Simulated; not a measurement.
**GdNb2: what a guessed cell relaxes into**

Where does this trial cell of GdNb2 go when cell and atoms are let free?

Program: an electronic-structure code. Level of theory: DFT PBE, scalar-relativistic, plane waves, PAW. These are calculated values, not measurements.

1 further run of the same task is left out (it didn't finish).

**1. The system as given**

Symmetry: Fm-3m, No. 225, cubic system. Conventional cell: a = 5.922 Å, b = 5.922 Å, c = 5.922 Å, α = 90.00°, β = 90.00°, γ = 90.00°. Gd (site symmetry m-3m) has 8 Nb at 2.56 Å as nearest neighbours. Nb (site symmetry -43m) is surrounded by 4 Gd at 2.56 Å.

As a file:

```
Gd Nb
1.0
     0.00000    2.96116    2.96116
     2.96116    0.00000    2.96116
     2.96116    2.96116    0.00000
Gd Nb
1 2
Direct
  0.00000 0.00000 0.00000
  0.25000 0.25000 0.25000
  0.75000 0.75000 0.75000
```

A structure generator made this guess: species swapped into a database cell of TbH2 (Fm-3m, No. 225), with Gd on the Tb sites and Nb on the H sites. The dimensions are guesses.

**2. The guess as it stands, on a coarse mesh**

File input.yaml:

```yaml
crystal:
  lattice:
    - [0.0, 2.96116286, 2.96116286]
    - [2.96116286, 0.0, 2.96116286]
    - [2.96116286, 2.96116286, 0.0]
  atoms:
    - { symbol: Gd, position: [0.0, 0.0, 0.0], spin: 7.0 }
    - { symbol: Nb, position: [0.25, 0.25, 0.25] }
    - { symbol: Nb, position: [0.75, 0.75, 0.75] }
basis:
  ecutwfc: 420
kpoints:
  mp_grid: { grid: [6, 6, 6] }
hamiltonian:
  xc: pbe
scf:
  occupations: { method: gaussian, width: 0.1 }
  lower_state_search: "off"
output:
  forces: true
  stress: true
  eigenvalues: true
  populations: true
magnetization:
  spin_polarized: true
```

Started as:

```console
> dft run input.yaml --threads 1 --pin off --max-ram 2048MiB --backend cpu --events-out ev --progress --plain --runs-dir out
```

What it wrote (excerpt; [...] marks lines left out):

```text
Warning: RAYON_NUM_THREADS=1 ignored (pool sized by the plan → 1); use --threads N
Gd: projections on atomic orbitals take those of the free atom [Kr 4d10] 4f7 5s2 5p6 5d1 6s2, of charge +0.00 (hamiltonian.pseudopotentials.projection_atoms); the dataset's partial waves leave at most 2.5e-4 of an orbital's norm unspanned inside its sphere
[...]
Pseudopotentials: kind: paw
Pseudopotential: Gd, paw, valence charge 18, recommended cutoff 420 eV (normal), Gd.paw
Pseudopotential: Nb, paw, valence charge 13, recommended cutoff 420 eV (normal), Nb.paw
Functional definition: PBE
[...]
Crystal: 3 atoms, lattice volume = 51.930 Å³
Basis set: ecut = 420 eV, 965 PW (Γ), exchange–correlation on 60×60×60 points (8 copies of the dense FFT grid, shifted against one another)
Bands: 31, of which v1, the nominal top of the filled ones, is band 22 counted from 1 (21 counted from 0)
Symmetry: 48 space group operations
Space group: Fm-3m (ITA 225), of the structure as read, at distance tolerance 3.7e-5 Å
Magnetic group: BNS 225.116 (UNI 1618), of the structure as read, at distance tolerance 3.7e-5 Å
k-points: 16 of 216
[...]
Starting moments: Σ|m| = 7 μB on 1 of 3 sites
[...]
SCF iter   1: F=—  HF=-18429.799498 eV  |F-HF|=—  |Δ(HF+E_count)|=         —  Δρ=2.00e-1 (↑1.39e-1 ↓2.00e-1)  dr2=5.32e0  dr2_m=1.28e1  M=6.549 μB ∫|m|=7.099 μB  β_m=1.00  ethr=3.10e-3  ⟨swp⟩=5.9  Hψ=3963  notcnv=0
[...]
spin-set hold released at iteration 9 (site moments contracting): the magnetisation degrees of freedom join the quasi-Newton model from the next iteration; the mixer history was flushed
[...]
SCF iter  16: F=-18430.383892 eV  HF=-18430.383892 eV  |F-HF|=6.57e-9  |Δ(HF+E_count)|=   1.69e-7  Δρ=6.52e-6 (↑3.61e-6 ↓6.52e-6)  dr2=8.13e-9  dr2_m=1.09e-8  M=6.266 μB ∫|m|=7.272 μB  ethr=2.27e-10  ⟨swp⟩=9.6  Hψ=4878  notcnv=0
[...]
SCF converged after 16 iterations
Magnetization: 6.2659 μB (25.1330 up, 18.8670 down)
Absolute magnetization: 7.2729 μB (∫|ρ↑−ρ↓|, with the PAW one-centre terms)
Spin contamination: 0.5062 ħ² per cell (⟨S²⟩ above its minimum at these occupations)
Per-site moments (μB) at R_I (Å): [(6.619617137285678, 1.0578324328699806), (-0.1705349411566958, 1.0578324328699806), (-0.17053494115669587, 1.0578324328699806)]
Free energy (F): -18430.383892 eV
[...]
E sigma→0 (E₀):  -18430.371300 eV
Entropy (-TS):   -0.025184 eV (-8.395 meV/atom)
Fermi energy:    20.416559 eV
[...]
--- Forces (eV/Å), atoms counted from 1 ---
  atom   1  Gd    -0.00000000     0.00000000    -0.00000000
  atom   2  Nb     0.00000000    -0.00000000    -0.00000000
  atom   3  Nb     0.00000000     0.00000000     0.00000000
[...]
--- Stress (GPa, compression-positive) ---
       40.107489       0.000000      -0.000000
        0.000000      40.107489       0.000000
        0.000000      -0.000000      40.107489
  P = ⅓ Tr σ = 40.1075 GPa (401.075 kbar)
--- Band table (eV; the first three rows and the last of 32) ---
[...]
--- Löwdin populations: 3 sites ---
  site symbol       q [e]    m [muB]
     0     Gd     18.6778     6.8708
     1     Nb     12.6270    -0.2943
     2     Nb     12.6270    -0.2943
  spilling = 0.001550 (of n_electrons = 44.000000)
```

It took 5.8 s on 1 thread of Arm Neoverse V1, shared host; peak memory 0.34 GiB.

Site by site:

```
atom  moment in the atom's sphere (μB)  Löwdin electrons
 Gd1                              6.62             18.68
 Nb2                             -0.17             12.63
 Nb3                             -0.17             12.63
```

From the probe: pressure 40.1 GPa, largest force 0.00 eV/Å, gap on this mesh none (metal). A cheap, loose relaxation comes first.

**3. Coarse relaxation**

input.yaml: that of step 2 with these lines changed.

```diff
@@ -25 +25,6 @@
   spin_polarized: true
+relax:
+  adjacent_minimum: "off"
+  f_tol: 0.04
+  max_steps: 70
+  cell: { stress_tol: 0.4 }
```

Started as:

```console
> dft run input.yaml --threads 1 --pin off --max-ram 2048MiB --backend cpu --events-out ev --progress --plain --runs-dir out
```

What it wrote:

```text
Warning: RAYON_NUM_THREADS=1 ignored (pool sized by the plan → 1); use --threads N
Gd: projections on atomic orbitals take those of the free atom [Kr 4d10] 4f7 5s2 5p6 5d1 6s2, of charge +0.00 (hamiltonian.pseudopotentials.projection_atoms); the dataset's partial waves leave at most 2.5e-4 of an orbital's norm unspanned inside its sphere
Engine: dft, aarch64-unknown-linux-gnu
[... 4 set-up lines as earlier in the session ...]
  parameter kappa = 0.804
  parameter beta = 0.06672455060314922
  exchange = pbe_x(kappa = kappa, mu = beta*pi^2/3)
  correlation = pbe_c(beta = beta)
Crystal: 3 atoms, lattice volume = 51.930 Å³
Basis set: ecut = 420 eV, 965 PW (Γ), exchange–correlation on 60×60×60 points (8 copies of the dense FFT grid, shifted against one another)
Bands: 31, of which v1, the nominal top of the filled ones, is band 22 counted from 1 (21 counted from 0)
[... 2 set-up lines as earlier in the session ...]
Magnetic group: BNS 225.116 (UNI 1618), of the structure as read, at distance tolerance 3.7e-5 Å
k-points: 16 of 216
Non-local potential: Gd, projectors of the file, l = 0: 3, l = 1: 2, l = 2: 2, l = 3: 3
Non-local potential: Nb, projectors of the file, l = 0: 3, l = 1: 2, l = 2: 2, l = 3: 1
PAW form: soft (Blöchl's): semilocal exchange-correlation on the pseudo side does not see the compensation charge
PAW one-centre angular grid: Gd, 590 points (default); XC on 64 Gauss nodes
PAW one-centre angular grid: Nb, 590 points (default); XC on 64 Gauss nodes
Initial density: superposition of atomic densities (chi_scale 0.1, normalization cell)
Starting moments: Σ|m| = 7 μB on 1 of 3 sites
Initial wavefunctions: pseudopotential atomic-orbital guess
Functional: x = pbe(κ = 0.804, μ = 0.2195149727645171), c = pbe(β = 0.06672455060314922)
SCF iter   1: F=—  HF=-18429.799498 eV  |F-HF|=—  |Δ(HF+E_count)|=         —  Δρ=2.00e-1 (↑1.39e-1 ↓2.00e-1)  dr2=5.32e0  dr2_m=1.28e1  M=6.549 μB ∫|m|=7.099 μB  β_m=1.00  ethr=3.10e-3  ⟨swp⟩=5.9  Hψ=3963  notcnv=0
preconditioner: auto → Kerker (q_TF=auto, 2.654 Å⁻¹)  [metal: Δε(μ)=0.043 eV  Ē_g=15.783 eV  σ=0.100 eV  W_gap=0.24  n_scr=14 (ndim 8)  ℏωp=31.8 eV  f_vac=0.000  D(μ)=3.87/eV (n_scr^D=50)]
spin=Collinear: Kerker preconditioning applied to the charge; magnetization (m = ρ↑ − ρ↓) channel mixes plain (no charge-response kernel on spin).
SCF iter   2: F=—  HF=-18426.977063 eV  |F-HF|=—  |Δ(HF+E_count)|=    2.82e0  Δρ=3.63e-2 (↑3.45e-2 ↓3.63e-2)  dr2=4.63e0  dr2_m=3.56e-2  M=6.015 μB ∫|m|=6.770 μB  β_m=0.30  ethr=3.10e-3  ⟨swp⟩=2.8  Hψ=2192  notcnv=0  defer=60
SCF iter   3: F=—  HF=-18428.838160 eV  |F-HF|=—  |Δ(HF+E_count)|=    1.86e0  Δρ=5.82e-2 (↑2.14e-2 ↓5.82e-2)  dr2=2.04e0  dr2_m=2.29e-1  M=6.363 μB ∫|m|=7.059 μB  β_m=1.00  ethr=3.10e-3  ⟨swp⟩=3.1  Hψ=2037  notcnv=0  defer=59
SCF iter   4: F=—  HF=-18429.072774 eV  |F-HF|=—  |Δ(HF+E_count)|=   2.35e-1  Δρ=2.76e-2 (↑1.29e-2 ↓2.76e-2)  dr2=8.84e-1  dr2_m=3.11e-2  M=6.400 μB ∫|m|=7.099 μB  β_m=1.00  ethr=3.10e-3  ⟨swp⟩=2.8  Hψ=1768  notcnv=0  defer=51
SCF iter   5: F=—  HF=-18429.623784 eV  |F-HF|=—  |Δ(HF+E_count)|=   5.51e-1  Δρ=1.39e-2 (↑1.00e-2 ↓1.39e-2)  dr2=3.27e-1  dr2_m=3.69e-3  M=6.231 μB ∫|m|=7.041 μB  β_m=0.30  ethr=2.01e-3  ⟨swp⟩=2.8  Hψ=1775  notcnv=0  defer=48
SCF iter   6: F=—  HF=-18430.014121 eV  |F-HF|=—  |Δ(HF+E_count)|=   3.90e-1  Δρ=1.01e-2 (↑1.01e-2 ↓2.13e-3)  dr2=4.98e-2  dr2_m=1.35e-2  M=6.284 μB ∫|m|=7.123 μB  β_m=1.00  ethr=7.44e-4  ⟨swp⟩=2.5  Hψ=1421  notcnv=0  defer=47
SCF iter   7: F=—  HF=-18430.189157 eV  |F-HF|=—  |Δ(HF+E_count)|=   1.75e-1  Δρ=6.17e-3 (↑3.66e-3 ↓6.17e-3)  dr2=4.37e-3  dr2_m=1.13e-2  M=6.296 μB ∫|m|=7.182 μB  β_m=1.00  ethr=1.13e-4  ⟨swp⟩=2.5  Hψ=1810  notcnv=0  defer=47
SCF iter   8: F=—  HF=-18430.260524 eV  |F-HF|=—  |Δ(HF+E_count)|=   7.14e-2  Δρ=1.79e-3 (↑5.46e-4 ↓1.79e-3)  dr2=2.54e-3  dr2_m=2.39e-4  M=6.291 μB ∫|m|=7.206 μB  β_m=1.00  ethr=9.92e-6  ⟨swp⟩=2.1  Hψ=1738  notcnv=0  defer=47
SCF iter   9: F=—  HF=-18430.317835 eV  |F-HF|=—  |Δ(HF+E_count)|=   5.73e-2  Δρ=5.53e-4 (↑3.98e-4 ↓5.53e-4)  dr2=5.67e-5  dr2_m=8.95e-5  M=6.281 μB ∫|m|=7.221 μB  β_m=0.30  ethr=5.76e-6  ⟨swp⟩=2.0  Hψ=1494  notcnv=0  defer=47
Mixer restart at iter 9: flushing history
spin-set hold released at iteration 9 (site moments contracting): the magnetisation degrees of freedom join the quasi-Newton model from the next iteration; the mixer history was flushed
SCF iter  10: F=—  HF=-18430.350104 eV  |F-HF|=—  |Δ(HF+E_count)|=   3.23e-2  Δρ=1.05e-3 (↑3.82e-4 ↓1.05e-3)  dr2=3.28e-4  dr2_m=2.24e-4  M=6.281 μB ∫|m|=7.233 μB  β_m=0.65  ethr=1.29e-7  ⟨swp⟩=2.6  Hψ=1939  notcnv=0  defer=49
SCF iter  11: F=—  HF=-18430.384266 eV  |F-HF|=—  |Δ(HF+E_count)|=   3.42e-2  Δρ=9.20e-4 (↑9.20e-4 ↓4.14e-4)  dr2=9.36e-4  dr2_m=5.07e-5  M=6.269 μB ∫|m|=7.264 μB  β_m=0.62  ethr=1.29e-7  ⟨swp⟩=3.1  Hψ=2313  notcnv=0  defer=50
SCF iter  12: F=—  HF=-18430.384303 eV  |F-HF|=—  |Δ(HF+E_count)|=   3.68e-5  Δρ=1.47e-3 (↑7.96e-4 ↓1.47e-3)  dr2=2.72e-3  dr2_m=6.23e-5  M=6.278 μB ∫|m|=7.270 μB  β_m=0.50  ethr=1.29e-7  ⟨swp⟩=2.9  Hψ=2003  notcnv=0  defer=50
SCF iter  13: F=—  HF=-18430.383904 eV  |F-HF|=—  |Δ(HF+E_count)|=   3.98e-4  Δρ=2.60e-4 (↑1.17e-4 ↓2.60e-4)  dr2=4.87e-5  dr2_m=7.08e-6  M=6.271 μB ∫|m|=7.269 μB  β_m=0.69  ethr=1.29e-7  ⟨swp⟩=2.4  Hψ=1772  notcnv=0  defer=50
SCF iter  14: F=—  HF=-18430.383888 eV  |F-HF|=—  |Δ(HF+E_count)|=   1.61e-5  Δρ=6.45e-5 (↑6.05e-5 ↓6.45e-5)  dr2=3.38e-6  dr2_m=1.02e-6  M=6.268 μB ∫|m|=7.271 μB  β_m=0.85  ethr=1.11e-7  ⟨swp⟩=2.0  Hψ=1385  notcnv=0  defer=50
SCF iter  15: F=—  HF=-18430.383892 eV  |F-HF|=—  |Δ(HF+E_count)|=   3.38e-6  Δρ=2.70e-5 (↑2.70e-5 ↓2.02e-5)  dr2=5.94e-7  dr2_m=1.48e-7  M=6.266 μB ∫|m|=7.272 μB  β_m=0.92  ethr=7.67e-9  ⟨swp⟩=2.0  Hψ=1553  notcnv=0  defer=50
SCF iter  16: F=-18430.383892 eV  HF=-18430.383892 eV  |F-HF|=6.57e-9  |Δ(HF+E_count)|=   1.69e-7  Δρ=6.52e-6 (↑3.61e-6 ↓6.52e-6)  dr2=8.13e-9  dr2_m=1.09e-8  M=6.266 μB ∫|m|=7.272 μB  ethr=2.27e-10  ⟨swp⟩=9.6  Hψ=4878  notcnv=0
SCF 1 converged in 16 iterations: F = -18430.383892 eV  dr2 = 8.13e-9
relax step   1: F+E_penalty+E_count = -18430.38389193 eV  Δ(F+E_penalty+E_count) = +0.000e0 eV  max|allowed force component| = 3.855e-17 eV/Å  Δτ_max = 0.0000 Å  P = +40.107 GPa  Ω = 51.930 Å³  (16 SCF iters, dr2 threshold 1.00e-7 eV, accepted)
[... from here on, the SCF cycles and remarks between the steps are left out ...]
relax step   2: F+E_penalty+E_count = -18431.73577923 eV  Δ(F+E_penalty+E_count) = -1.352e0 eV  max|allowed force component| = 1.820e-16 eV/Å  Δτ_max = 0.0000 Å  P = +16.662 GPa  Ω = 59.901 Å³  energy of the carried Pulay correction = -2.432e-3 eV  (11 SCF iters, dr2 threshold 3.00e-7 eV, accepted)
relax step   3: F+E_penalty+E_count = -18432.18540398 eV  Δ(F+E_penalty+E_count) = -4.496e-1 eV  max|allowed force component| = 1.326e-16 eV/Å  Δτ_max = 0.0000 Å  P = +3.956 GPa  Ω = 67.207 Å³  energy of the carried Pulay correction = -4.378e-3 eV  (11 SCF iters, dr2 threshold 3.00e-7 eV, accepted)
relax step   4: F+E_penalty+E_count = -18432.22066149 eV  Δ(F+E_penalty+E_count) = -3.526e-2 eV  max|allowed force component| = 7.864e-17 eV/Å  Δτ_max = 0.0000 Å  P = +0.466 GPa  Ω = 69.858 Å³  energy of the carried Pulay correction = -5.027e-3 eV  (8 SCF iters, dr2 threshold 3.00e-7 eV, accepted)
relax step   5: F+E_penalty+E_count = -18432.22112630 eV  Δ(F+E_penalty+E_count) = -4.648e-4 eV  max|allowed force component| = 8.635e-17 eV/Å  Δτ_max = 0.0000 Å  P = +0.014 GPa  Ω = 70.228 Å³  energy of the carried Pulay correction = -5.116e-3 eV  (6 SCF iters, dr2 threshold 3.00e-7 eV, accepted)
relax step   6: F+E_penalty+E_count = -18432.25284764 eV  Δ(F+E_penalty+E_count) = -3.172e-2 eV  max|allowed force component| = 5.551e-17 eV/Å  Δτ_max = 0.0000 Å  P = +0.889 GPa  Ω = 70.228 Å³  stress off target by 8.89e-1 GPa  SCF on the basis re-selected at this cell (its energy is not comparable with the rows above)  (7 SCF iters)
relax step   7: F+E_penalty+E_count = -18432.25499332 eV  Δ(F+E_penalty+E_count) = -2.146e-3 eV  max|allowed force component| = 8.635e-17 eV/Å  Δτ_max = 0.0000 Å  P = +0.122 GPa  Ω = 70.962 Å³  energy of the carried Pulay correction = -1.581e-4 eV  (7 SCF iters, dr2 threshold 3.00e-7 eV, accepted)
relax step   8: F+E_penalty+E_count = -18432.25515062 eV  Δ(F+E_penalty+E_count) = -1.573e-4 eV  max|allowed force component| = 7.710e-17 eV/Å  Δτ_max = 0.0000 Å  P = +0.120 GPa  Ω = 70.962 Å³  stress off target by 1.20e-1 GPa  SCF on the basis re-selected at this cell (its energy is not comparable with the rows above)  (5 SCF iters)
basis re-selected at this cell: Δ(F+E_penalty+E_count) = -1.573e-4 eV, ΔP = -0.002 GPa vs the last step (what re-selecting the basis moved, of the pressure what is left beyond the Pulay correction that the steps carried, after the strain that the cell walked since its last selection, with what the two solves' SCF thresholds leave and, on support functions, any second-order correction that the steps lacked; it is no measure of the basis error at this ecutwfc). This SCF's stress stands 1.20e-1 GPa from its target on what of the cell is left free (relax.cell.stress_tol is 4.00e-1 GPa) and its largest allowed force component is 7.71e-17 eV/Å (relax.f_tol is 4.00e-2 eV/Å): within both
SCF converged after 5 iterations
Magnetization: 7.0450 μB (25.5225 up, 18.4775 down)
Absolute magnetization: 7.4044 μB (∫|ρ↑−ρ↓|, with the PAW one-centre terms)
Spin contamination: 0.2093 ħ² per cell (⟨S²⟩ above its minimum at these occupations)
Per-site moments (μB) at R_I (Å): [(6.996633445657703, 1.1738722930037173), (-0.048581424921658053, 1.1738722930037173), (-0.0485814249216579, 1.1738722930037173)]
Free energy (F): -18432.255151 eV
Harris-Foulkes:  -18432.255151 eV  (|F-HF|=2.91e-11)
Internal energy: -18432.232054 eV  (E = F + TS)
E sigma→0 (E₀):  -18432.243602 eV
Entropy (-TS):   -0.023097 eV (-7.699 meV/atom)
Fermi energy:    14.236965 eV
--- Per-component energies (eV) ---
  E_band       = -211.357530
  E_kinetic    = 1197.834955
  E_local      = -3917.594861  (includes V_loc(G=0)·N_el)
  E_nonlocal   = 530.801753
  E_hartree    = 1487.223742
  E_xc         = -584.141245
  E_vxc        = -678.801138  (∫ρ·V_xc dr)
  E_paw        = -12595.379539  (= ΣΔE_a)
  E_vpaw       = -318.046236  (= ΣTr[D̂ρ^β])
  E_aug_tail   = 0.000015  (compensation charges beyond the density's cutoff)
  E_ewald      = -4550.976874
  E_smearing   = -0.023097  (= −TS)
  E_closure    = 0.000000  (closes the sum)
  Σ components = -18432.255151   (vs F -18432.255151, Δ=0.00e0)
--- Forces (eV/Å), atoms counted from 1 ---
  atom   1  Gd    -0.00000000     0.00000000     0.00000000
  atom   2  Nb     0.00000000    -0.00000000     0.00000000
  atom   3  Nb    -0.00000000     0.00000000    -0.00000000
  max |Σ_I F_I| component: 2.78e-17 eV/Å
--- Stress (GPa, compression-positive) ---
        0.119740       0.000000       0.000000
        0.000000       0.119740       0.000000
        0.000000       0.000000       0.119740
  P = ⅓ Tr σ = 0.1197 GPa (1.197 kbar)
--- Band table (eV; the first three rows and the last of 32) ---
  k-point 0 ↑: bands = ["-40.4687", "-40.4048", "-29.5521", "-16.6449", "-16.6449", "-16.6449", "-16.4524", "-16.4524", "-16.4524", "-7.1843", "-7.1843", "-7.1843", "9.4564", "10.6810", "10.7208", "10.7208", "10.7208", "10.7384", "10.7384", "10.7384", "11.6665", "11.6665", "13.6992", "13.6992", "13.6992", "14.6047", "14.6047", "14.6047", "17.5235", "17.5235", "17.5235"]
[... 3 lines left out ...]
--- Relaxed structure (6 steps of the walk, 6 accepted, 2 SCFs on fresh bases) ---
  F+E_penalty+E_count = -18432.25515062 eV   max|allowed force component| = 7.710e-17 eV/Å   (the final SCF, on the basis selected at the relaxed cell)
  cell:  # Å, volume = 70.9625 Å³
    - [-1.0828034158736523e-34, 3.285990227199706, 3.285990227199706]
    - [3.285990227199706, -2.673872403561641e-33, 3.285990227199706]
    - [3.285990227199706, 3.285990227199706, -1.3299717157737631e-33]
  atoms:
    - { symbol: Gd, position: [7.78989760408815e-34, -4.6952309409215115e-34, -6.5195919503723265e-34] }
    - { symbol: Nb, position: [0.25, 0.25, 0.25] }
    - { symbol: Nb, position: [0.75, 0.75, 0.75] }
--- Löwdin populations: 3 sites ---
  site symbol       q [e]    m [muB]
     0     Gd     18.5083     7.2522
     1     Nb     12.7155    -0.0998
     2     Nb     12.7155    -0.0998
  spilling = 0.001379 (of n_electrons = 44.000000)
```

Run time: 36 s. Hardware: 1 thread of Arm Neoverse V1, shared host; peak memory 0.38 GiB.

Step by step:

```csv
step,E - E(step 1) (eV/cell),largest force component (eV/Å),pressure (GPa),volume (Å³)
1,0.0000,0.0000,40.11,51.93
2,-1.3519,0.0000,16.66,59.90
3,-1.8015,0.0000,3.96,67.21
4,-1.8368,0.0000,0.47,69.86
5,-1.8372,0.0000,0.01,70.23
6,-1.8690,0.0000,0.89,70.23
7,-1.8711,0.0000,0.12,70.96
8,-1.8713,0.0000,0.12,70.96
```

Step 1 is the start. Steps 6, 8 each repeat the geometry before them on a plane-wave basis chosen anew, so the energy can jump there without any move.

Lengths and angles in the start's conventional setting:

|  | before | after | change |
| --- | --- | --- | --- |
| a (Å) | 5.922 | 6.572 | +11.0 % |
| b (Å) | 5.922 | 6.572 | +11.0 % |
| c (Å) | 5.922 | 6.572 | +11.0 % |
| volume (Å³/atom) | 17.31 | 23.65 | +36.7 % |
| shortest distance (Å) | 2.564 | 2.846 | +11.0 % |
| space group (0.01 Å) | Fm-3m | Fm-3m | same |

The run keeps the 48 symmetry operations of the start, so it could not have lowered the symmetry.

By site:

```
atom  moment in the atom's sphere (μB)  Löwdin electrons
 Gd1                              7.00             18.51
 Nb2                             -0.05             12.72
 Nb3                             -0.05             12.72
```

[end of part 1 of 2]
